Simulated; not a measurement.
# CaMn2As2 (P-3m1): equation of state

One table from this session's results is given with a row withheld; the runs are named, their logs left out.

Program: an electronic-structure code. Level of theory: DFT LDA, scalar-relativistic, plane waves, PAW. These are calculated values, not measurements.

## The structure to begin with

The structure is trigonal, space group P-3m1 (No. 164). Conventional cell: a = 3.830 Å, b = 3.830 Å, c = 6.802 Å, α = 90.00°, β = 90.00°, γ = 120.00°. Ca (site symmetry -3m) has 6 As at 2.88 Å as nearest neighbours. Around Mn (site symmetry 3m) lie 4 As at 2.32 to 2.35 Å. Around As (site symmetry 3m) lie 4 Mn at 2.32 to 2.35 Å and 3 Ca at 2.88 Å.

Structure file:

```
CELL_PARAMETERS angstrom
3.82975 0.00000 0.00000
-1.91487 3.31666 0.00000
0.00000 0.00000 13.60346
ATOMIC_POSITIONS crystal
Ca 0.00000 0.00000 0.00000
Mn 0.33333 0.66667 0.30640
Mn 0.66667 0.33333 0.19360
As 0.66667 0.33333 0.36425
As 0.33333 0.66667 0.13575
Ca 0.00000 0.00000 0.50000
Mn 0.33333 0.66667 0.80640
Mn 0.66667 0.33333 0.69360
As 0.66667 0.33333 0.86425
As 0.33333 0.66667 0.63575
```

An earlier run at LDA left this cell at 17.279 Å³/atom and 0.02 GPa (12×12×4 mesh). The large moments point both ways and cancel.

Volume factors to run: 0.980, 1.020, 0.960, 1.040.

The first run:

File input.yaml:

```yaml
crystal:
  lattice:
    - [3.8040413975, 0.0, 0.0]
    - [-1.9020206987, 3.2943964873, 0.0]
    - [0.0, 0.0, 13.5121634817]
  atoms:
    - { symbol: Ca, position: [0.0, 0.0, -3.3469e-06] }
    - { symbol: Mn, position: [0.3333333333, 0.6666666667, 0.3064000675], spin: 2.04 }
    - { symbol: Mn, position: [0.6666666667, 0.3333333333, 0.1935999325], spin: 2.04 }
    - { symbol: As, position: [0.6666666667, 0.3333333333, 0.3642538755] }
    - { symbol: As, position: [0.3333333333, 0.6666666667, 0.1357461245] }
    - { symbol: Ca, position: [0.0, 0.0, 0.5000033469] }
    - { symbol: Mn, position: [0.3333333333, 0.6666666667, 0.8063996363], spin: -2.04 }
    - { symbol: Mn, position: [0.6666666667, 0.3333333333, 0.6936003637], spin: -2.04 }
    - { symbol: As, position: [0.6666666667, 0.3333333333, 0.8642540489] }
    - { symbol: As, position: [0.3333333333, 0.6666666667, 0.6357459511] }
basis:
  ecutwfc: 420
  ecutrho_ratio: 4
kpoints:
  mp_grid: { grid: [12, 12, 4] }
hamiltonian:
  xc: lda
scf:
  occupations: { method: gaussian, width: 0.05 }
output:
  forces: true
  stress: true
  eigenvalues: true
  populations: true
magnetization:
  spin_polarized: true
relax:
  f_tol: 0.01
  max_steps: 40
  cell: { stress_tol: 0.1, fix: [volume] }
```

Command:

```bash
> dft run input.yaml --threads 4 --pin off --max-ram 10240MiB --backend cpu --events-out ev --progress --plain --runs-dir out
```

Among the steps run: At 0.980 of the relaxed volume; Volume × 1.020; Scaling the volume by 0.960; Volume × 1.040.

One of the session's tables, all rows but one given; the rest of the session is left out.

| volume (Å³/atom) | energy (meV/atom) | pressure (GPa) | moment of atom 2 (μB) |
| --- | --- | --- | --- |
| 16.588 | 8.83 | 4.22 | 1.76 |
| 16.933 | ? | ? | ? |
| 17.279 | 0.00 | 0.02 | 1.86 |
| 17.625 | 1.92 | -1.76 | 1.90 |
| 17.970 | 7.49 | -3.33 | 1.96 |

Estimate the missing values for volume (Å³/atom) = 16.933.

Worked estimate for «energy (meV/atom)». A straight line through the neighbours (16.588, 8.83) and (17.279, 0.00) gives 8.83 + (0.00 − 8.83) × (16.933 − 16.588) / (17.279 − 16.588) = 4.42; a parabola fitted to 3 rows on both sides gives 2.31.

As computed: energy (meV/atom): 2.16; pressure (GPa): 2.01; moment of atom 2 (μB): 1.81. In «energy (meV/atom)» the line misses by +2.26 and the parabola by +0.15.

volume (Å³/atom), energy (meV/atom) and a bar:
```
    16.59        8.8 ##############################
    16.93        2.2 #######
    17.28        0.0 
    17.62        1.9 #######
    17.97        7.5 #########################
```

Limits of these values: Warnings in the runs' records: anti translation declined, stability check not made.

Cost: 5 of the runs behind this (inputs of 10 atoms) took 2.4 to 3 min of wall time each (median 2.6 min), on 4 threads of AMD EPYC 7R43 (Zen 3). The hosts were shared with other jobs. The program was a development build.
